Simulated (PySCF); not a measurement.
**MP2/SBKJC (core potential) run of [SnH3]− (SMILES [H][Sn-]([H])[H])**

What is the vertical singlet–triplet gap of [SnH3]− at MP2/SBKJC (core potential)? Input form: a Python script.

The results are computed with PySCF 2.14.0.

4 further runs of the same task are left out: 4 set aside as unsound or not needed.

## (1) The system as given

The species is [SnH3]− (4 atoms), meant as a singlet with charge -1. As SMILES, `[H][Sn-]([H])[H]`. Geometry: a GFN2-xTB relaxation, a rough one for these elements and not checked as a minimum.

Bond lengths: Sn1–H2 1.948 Å, Sn1–H3 1.948 Å, Sn1–H4 1.949 Å. Angles: H2–Sn1–H3 93.3°, H2–Sn1–H4 93.4°, H3–Sn1–H4 93.5°.

## (2) A single-point energy at MP2/SBKJC (core potential)

job.py

```python
from pyscf import gto, mp

molecule = gto.M(
    atom='''
Sn    -0.012056     0.010828     1.496039
H      3.094975    -0.063495    -0.475550
H     -1.486950     2.707052    -0.529898
H     -1.595949    -2.654385    -0.490592
''',
    max_memory=1860,
    charge=-1,
    verbose=3,
    ecp={'Sn': 'sbkjc'},
    unit='bohr',
    spin=0,
    basis='sbkjc',
)

mf = molecule.RHF()
mf.conv_tol = 1e-10
mf.kernel()
if not mf.converged:
    mf = mf.newton().run(mf.mo_coeff, mf.mo_occ)

pt = mp.MP2(mf).run()
etot = pt.e_tot
print(f'total energy: {etot:.8f} hartree')
```

Started as:

```console
$ OMP_NUM_THREADS=1 python job.py
```

The program printed:

```text
converged SCF energy = -4.96534393409938
E(RMP2) = -5.01822863740714  E_corr = -0.0528847033077578
E(SCS-RMP2) = -5.02642767383082  E_corr = -0.0610837397314332
total energy: -5.01822864 hartree
```

Wall time 1.7 s (1 thread of AMD EPYC 7R43 (Zen 3), shared host); peak memory 0.1 GiB.

## (3) The triplet

job.py

```python
from pyscf import gto, mp

molecule = gto.M(
    atom='''
Sn      -0.006380       0.005730       0.791670
H        1.637790      -0.033600      -0.251650
H       -0.786860       1.432510      -0.280410
H       -0.844540      -1.404640      -0.259610
''',
    charge=-1,
    verbose=4,
    ecp={'Sn': 'sbkjc'},
    spin=2,
    max_memory=1860,
    basis='sbkjc',
)

calc0 = molecule.UHF()
calc0.conv_tol = 1e-10
calc0.kernel()
if not calc0.converged:
    calc0 = calc0.newton().run(calc0.mo_coeff, calc0.mo_occ)

pt = mp.MP2(calc0).run()
e_final = pt.e_tot
print(f'total energy: {e_final:.8f} hartree')
```

Started as:

```console
$ OMP_NUM_THREADS=1 python job.py
```

The program printed:

```text
PySCF version 2.14.0

[INPUT] num. atoms = 4
[INPUT] num. electrons = 8
[INPUT] charge = -1
[INPUT] spin (= nelec alpha-beta = 2S) = 2
[INPUT] symmetry False subgroup None
[INPUT] Mole.unit = angstrom
[INPUT] Symbol           X                Y                Z      unit          X                Y                Z       unit  Magmom
[INPUT]  1 Sn    -0.006380000000   0.005730000000   0.791670000000 AA   -0.012056452675   0.010828130694   1.496039481034 Bohr   0.0
[INPUT]  2 H      1.637790000000  -0.033600000000  -0.251650000000 AA    3.094974549551  -0.063494797785  -0.475549579247 Bohr   0.0
[INPUT]  3 H     -0.786860000000   1.432510000000  -0.280410000000 AA   -1.486949898375   2.707051570701  -0.529898102589 Bohr   0.0
[INPUT]  4 H     -0.844540000000  -1.404640000000  -0.259610000000 AA   -1.595949301240  -2.654384903609  -0.490591799198 Bohr   0.0

nuclear repulsion = 3.81960706866862
number of shells = 10
number of NR pGTOs = 29
number of NR cGTOs = 14
basis = sbkjc
ecp = {'Sn': 'sbkjc'}

******** <class 'pyscf.scf.uhf.UHF'> ********
method = UHF
initial guess = minao
damping factor = 0
level_shift factor = 0
DIIS = <class 'pyscf.scf.diis.CDIIS'>
diis_start_cycle = 1
diis_space = 8
diis_damp = 0
SCF conv_tol = 1e-10
SCF conv_tol_grad = None
SCF max_cycles = 50
direct_scf = True
direct_scf_tol = 1e-13
number electrons alpha = 5  beta = 3
Set gradient conv threshold to 1e-05
init E= -4.19711413214645

[... the frontier-level lines of each cycle are left out ...]



cycle= 1 E= -4.80983773352246  delta_E= -0.613  |g|= 0.0896  |ddm|= 2.13
cycle= 2 E= -4.82098287699392  delta_E= -0.0111  |g|= 0.0312  |ddm|= 0.196
cycle= 3 E= -4.82344778324232  delta_E= -0.00246  |g|= 0.0149  |ddm|= 0.111
cycle= 4 E= -4.82446249827174  delta_E= -0.00101  |g|= 0.00886  |ddm|= 0.0973
cycle= 5 E= -4.82509271112112  delta_E= -0.00063  |g|= 0.00627  |ddm|= 0.0917
cycle= 6 E= -4.82555456434474  delta_E= -0.000462  |g|= 0.00465  |ddm|= 0.095
cycle= 7 E= -4.82585993938592  delta_E= -0.000305  |g|= 0.00369  |ddm|= 0.0824
cycle= 8 E= -4.82615912882456  delta_E= -0.000299  |g|= 0.00267  |ddm|= 0.113
cycle= 9 E= -4.82630107275047  delta_E= -0.000142  |g|= 0.0022  |ddm|= 0.076
cycle= 10 E= -4.82644621444633  delta_E= -0.000145  |g|= 0.00153  |ddm|= 0.104
cycle= 11 E= -4.82651054346981  delta_E= -6.43e-05  |g|= 0.00118  |ddm|= 0.0747
cycle= 12 E= -4.8265694882761  delta_E= -5.89e-05  |g|= 0.000463  |ddm|= 0.128
cycle= 13 E= -4.82656607249057  delta_E= 3.42e-06  |g|= 0.000411  |ddm|= 0.0267
cycle= 14 E= -4.82657187678353  delta_E= -5.8e-06  |g|= 9.19e-05  |ddm|= 0.0384
cycle= 15 E= -4.82657197558209  delta_E= -9.88e-08  |g|= 5.02e-05  |ddm|= 0.00245
cycle= 16 E= -4.82657202150495  delta_E= -4.59e-08  |g|= 2.61e-05  |ddm|= 0.0021
cycle= 17 E= -4.82657203653957  delta_E= -1.5e-08  |g|= 1.47e-05  |ddm|= 0.00187
cycle= 18 E= -4.82657203943508  delta_E= -2.9e-09  |g|= 4.09e-06  |ddm|= 0.000418
cycle= 19 E= -4.82657203951509  delta_E= -8e-11  |g|= 2.23e-06  |ddm|= 0.000141
Extra cycle  E= -4.82657203953049  delta_E= -1.54e-11  |g|= 1.79e-06  |ddm|= 7.66e-06
converged SCF energy = -4.82657203953049  <S^2> = 2.0319433  2S+1 = 3.0212205

******** <class 'pyscf.mp.ump2.UMP2'> ********
nocc = (np.int64(5), np.int64(3)), nmo = (14, 14)
E(UMP2) = -4.86972876304884  E_corr = -0.0431567235183522
E(SCS-UMP2) = -4.87604400306433  E_corr = -0.0494719635338346
E_corr(same-spin) = -0.00267242848637084
E_corr(oppo-spin) = -0.0404842950319814
total energy: -4.86972876 hartree
```

Wall time 2 s (1 thread of AMD EPYC 7R43 (Zen 3), shared host); peak memory 0.098 GiB.

## (4) Summary of results

At MP2/SBKJC (core potential):

| quantity | value |
| --- | --- |
| singlet: total energy | -5.01823 Eh |
| singlet: HOMO energy (Hartree–Fock orbitals) | -2.27 eV |
| singlet: LUMO energy (Hartree–Fock orbitals) | 7.82 eV |
| singlet: HOMO–LUMO gap (to an unbound level, set by the basis) | 10.09 eV |
| singlet: correlation energy | -52.9 mEh |
| triplet: total energy | -4.86973 Eh |
| triplet: HOMO energy (Hartree–Fock orbitals) (highest over α and β) | 1.70 eV |
| triplet: LUMO energy (Hartree–Fock orbitals) (lowest over α and β) | 4.59 eV |
| triplet: correlation energy | -43.2 mEh |
| triplet: ⟨S²⟩ of the reference determinant | 2.032 |
| vertical energy of the triplet above the singlet | 4.041 eV |

At this shape the triplet lies 4.04 eV (93 kcal/mol) above the singlet. For an anion a state so high probably lies above electron detachment. The HOMO (triplet) lies at positive energy, 1.70 eV: the electron is unbound at this level or held by a compact basis; values depend on the basis.
